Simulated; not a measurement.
# H5NSn: harmonic frequencies at the relaxed geometry from a Python script

At which frequencies does H5NSn vibrate? Aim: harmonic frequencies at the relaxed geometry, for H5NSn, run from a script. SMILES: [NH2][SnH3].

Computed with an electronic-structure code through its Python package. Level of theory: PBE0/def2-TZVP.

### 1 The structure

Bond lengths: N1–Sn2 2.086 Å, N1–H3 0.986 Å, N1–H4 1.023 Å, Sn2–H5 1.765 Å, Sn2–H6 1.760 Å, Sn2–H7 1.782 Å. Angles: N1–Sn2–H5 109.8°, N1–Sn2–H6 111.1°, N1–Sn2–H7 107.8°, H5–Sn2–H6 109.7°, H5–Sn2–H7 109.2°, H6–Sn2–H7 109.3°, Sn2–N1–H3 107.4°, Sn2–N1–H4 104.1°, H3–N1–H4 111.7°.

The script holds or builds the structure itself.

### 2 Script

freq_h5nsn.py

```python
"""Vibrations and zero-point energy of H5NSn."""

import itertools
import logging
import sys

import dft as az
from ase import Atoms
from ase.data import atomic_numbers, covalent_radii
import numpy as np

logging.basicConfig(stream=sys.stdout, format="%(name)s: %(message)s")
logger = logging.getLogger("calc")
logger.setLevel(logging.INFO)


def main() -> None:
    atoms = Atoms(["N", "Sn", "H", "H", "H", "H", "H"], positions=[
        [-0.5203, -1.2738, 0.1235],
        [0.07, 0.7096, -0.1412],
        [0.0241, -1.8277, -0.4843],
        [-0.3087, -1.4682, 1.1049],
        [-0.1205, 1.1707, -1.8342],
        [-0.8731, 1.7918, 0.8771],
        [1.7898, 0.8296, 0.3085],
    ])
    h5nsn = az.Crystal.molecule_from_ase(atoms)

    model = (
        h5nsn.calculation()
        .basis(gaussian="def2-TZVP")
        .functional("pbe0")
    )
    symbols = [site.symbol for site in h5nsn.cartesian_sites]
    start = np.array([site.position_ang for site in h5nsn.cartesian_sites], dtype=float)
    data = model.relax(force_tolerance=0.003).run().report
    end = np.array(data["positions_ang"])

    # pairs closer than 1.2 times the sum of covalent radii, before or after
    radius = [covalent_radii[atomic_numbers[s]] for s in symbols]
    span = lambda where, i, j: np.linalg.norm(where[i] - where[j])
    bonded = [(i, j) for i, j in itertools.combinations(range(len(symbols)), 2) if min(span(start, i, j), span(end, i, j)) < 1.2 * (radius[i] + radius[j])]
    logger.info("pair        before    after (A)")
    for i, j in bonded:
        print(f"{symbols[i]}{i}-{symbols[j]}{j}".ljust(10), f"{span(start, i, j):8.4f} {span(end, i, j):8.4f}")

    # same settings at the minimum
    minimum = az.Crystal.molecule()
    for symbol, place in zip(symbols, end):
        minimum = minimum.atom(symbol, place.tolist())
    vibrating = (
        minimum.calculation()
        .basis(gaussian="def2-TZVP")
        .functional("pbe0")
        .phonons(temperatures=(298.15, 498.15, 100))
    )
    vib = vibrating.run().report["vibrations"]
    sums = vib["harmonic_sums"]
    modes = [m["omega_inv_cm"] for m in sums["modes_at_gamma"] if m["rigid_motion"] == "no"]
    print("frequencies (1/cm):", " ".join(f"{w:.0f}" for w in modes))
    print("imaginary modes:", sum(w < 0 for w in modes), " zero-point energy:", round(sums["zero_point_energy_ev"], 4), "eV")
    logger.info("T (K)   F_vib (eV)   S_vib (meV/K)   C_vib (meV/K)")
    for row in zip(sums["temperatures_k"], sums["vibrational_free_energy_ev"], vib["entropy_ev_per_k"], vib["heat_capacity_ev_per_k"]):
        logger.info(f"{row[0]:6.1f} {row[1]:11.4f} {1000 * row[2]:13.4f} {1000 * row[3]:15.4f}")


if __name__ == "__main__":
    main()
```

### 3 The input behind the calls

The engine receives this input (first run):

```yaml
crystal:
  periodic: [false, false, false]
  atoms:
    - { symbol: "N", position_ang: [-0.5203, -1.2738, 0.1235] }
    - { symbol: Sn, position_ang: [0.07, 0.7096, -0.1412] }
    - { symbol: H, position_ang: [0.0241, -1.8277, -0.4843] }
    - { symbol: H, position_ang: [-0.3087, -1.4682, 1.1049] }
    - { symbol: H, position_ang: [-0.1205, 1.1707, -1.8342] }
    - { symbol: H, position_ang: [-0.8731, 1.7918, 0.8771] }
    - { symbol: H, position_ang: [1.7898, 0.8296, 0.3085] }
basis:
  gaussian:
    orbitals: def2-TZVP
hamiltonian:
  xc: pbe0
relax:
  f_tol: 0.003
```

### 4 The run

Command:

```console
$ python freq_h5nsn.py
```

What it wrote:

```text
calc: pair        before    after (A)
N0-Sn1       2.0862   2.0332
N0-H2        0.9862   1.0124
N0-H3        1.0226   1.0124
Sn1-H4       1.7650   1.7046
Sn1-H5       1.7600   1.7046
Sn1-H6       1.7817   1.7170
frequencies (1/cm): 123 467 472 559 640 703 722 722 875 1571 1905 1958 1962 3540 3632
imaginary modes: 0  zero-point energy: 1.2306 eV
calc: T (K)   F_vib (eV)   S_vib (meV/K)   C_vib (meV/K)
calc:  298.1      1.1985        0.2807          0.4193
calc:  398.1      1.1634        0.4213          0.5524
calc:  498.1      1.1144        0.5565          0.6536
```

It took 94 s on 1 thread of Arm Neoverse V2, shared host; peak memory 0.26 GiB.

### 5 What changed from run to run

The engine's inputs for the other runs:

Run 2, against run 1:

```diff
@@ -4,7 +4,7 @@
-    - { symbol: "N", position_ang: [-0.5203, -1.2738, 0.1235] }
-    - { symbol: Sn, position_ang: [0.07, 0.7096, -0.1412] }
-    - { symbol: H, position_ang: [0.0241, -1.8277, -0.4843] }
-    - { symbol: H, position_ang: [-0.3087, -1.4682, 1.1049] }
-    - { symbol: H, position_ang: [-0.1205, 1.1707, -1.8342] }
-    - { symbol: H, position_ang: [-0.8731, 1.7918, 0.8771] }
-    - { symbol: H, position_ang: [1.7898, 0.8296, 0.3085] }
+    - { symbol: "N", position_ang: [-0.5003998732471933, -1.1836707359173988, 0.11820757204156962] }
+    - { symbol: Sn, position_ang: [0.13648274615836753, 0.7304548729804596, -0.13524054758804704] }
+    - { symbol: H, position_ang: [-0.005854859799700428, -1.84380743788165, -0.46883100213424317] }
+    - { symbol: H, position_ang: [-0.40762409741231503, -1.506569504877375, 1.073242133616131] }
+    - { symbol: H, position_ang: [-0.1148578194317524, 1.091471321885894, -1.7820901111646923] }
+    - { symbol: H, position_ang: [-0.8375540978368458, 1.6862179293165813, 0.8862390379037737] }
+    - { symbol: H, position_ang: [1.7911080015694394, 0.9579035544934885, 0.26277291732550784] }
@@ -16,2 +16,5 @@
-relax:
-  f_tol: 0.003
+phonons:
+  temperatures:
+    t_min: 298.15
+    t_max: 498.15
+    t_step: 100.0
```

### 6 The runs side by side

From the records of these 2 runs:

```tsv
run	kind of run	energy from run 2 (eV)	SCF cycles in all	CPU time (s)
1	relaxation	0.0000	70	17
2	phonons	0.0000	301	77
```

### 7 How the relaxation of run 1 went

Step by step:

| step | E - E(step 1) (eV) | largest force component (eV/Å) |
| --- | --- | --- |
| 1 | 0.0000 | 1.9890 |
| 2 | -0.1129 | 0.6837 |
| 3 | -0.1680 | 0.2002 |
| 4 | -0.1705 | 0.0202 |
| 5 | -0.1706 | 0.0121 |
| 6 | -0.1706 | 0.0016 |

Step 1 is the start.

Before: Bond lengths: N1–Sn2 2.086 Å, N1–H3 0.986 Å, N1–H4 1.023 Å, Sn2–H5 1.765 Å, Sn2–H6 1.760 Å, Sn2–H7 1.782 Å. Angles: N1–Sn2–H5 109.8°, N1–Sn2–H6 111.1°, N1–Sn2–H7 107.8°, H5–Sn2–H6 109.7°, H5–Sn2–H7 109.2°, H6–Sn2–H7 109.3°, Sn2–N1–H3 107.4°, Sn2–N1–H4 104.1°, H3–N1–H4 111.7°.

After: Bond lengths: N1–Sn2 2.033 Å, N1–H3 1.012 Å, N1–H4 1.012 Å, Sn2–H5 1.705 Å, Sn2–H6 1.705 Å, Sn2–H7 1.717 Å. Angles: N1–Sn2–H5 105.9°, N1–Sn2–H6 105.9°, N1–Sn2–H7 113.4°, H5–Sn2–H6 112.1°, H5–Sn2–H7 109.8°, H6–Sn2–H7 109.7°, Sn2–N1–H3 112.9°, Sn2–N1–H4 112.9°, H3–N1–H4 107.1°.

### 8 Harmonic frequencies

Frequencies (cm⁻¹; negative: imaginary): 123, 467, 472, 559, 640, 703, 722, 722, 875, 1571, 1905, 1958, 1962, 3540, 3632.

### 9 Summary of results

| quantity | value |
| --- | --- |
| runs compared | 2 |
| moves of the relaxation of run 1 | 5 |
| energy gained in run 1 | 0.171 eV |
| last largest force component of run 1 | 0.0016 eV/Å |
| highest frequency | 3632 cm⁻¹ |
| imaginary modes | 0 |
| zero-point energy | 1.231 eV |

**Reading.** In CPU time, run 2 (phonons) cost about 4.6 times as much as run 1 (relaxation). Run 1: The relaxation took 5 moves; the largest shift is 0.136 Å, of atom 7 (H). All frequencies are real, so the geometry is a minimum. The frequencies are harmonic and unscaled, in a modest basis. The result belongs to the one conformer reached from this start, and soft torsions count as harmonic oscillators. def2 sets replace the cores of elements past krypton by effective core potentials.
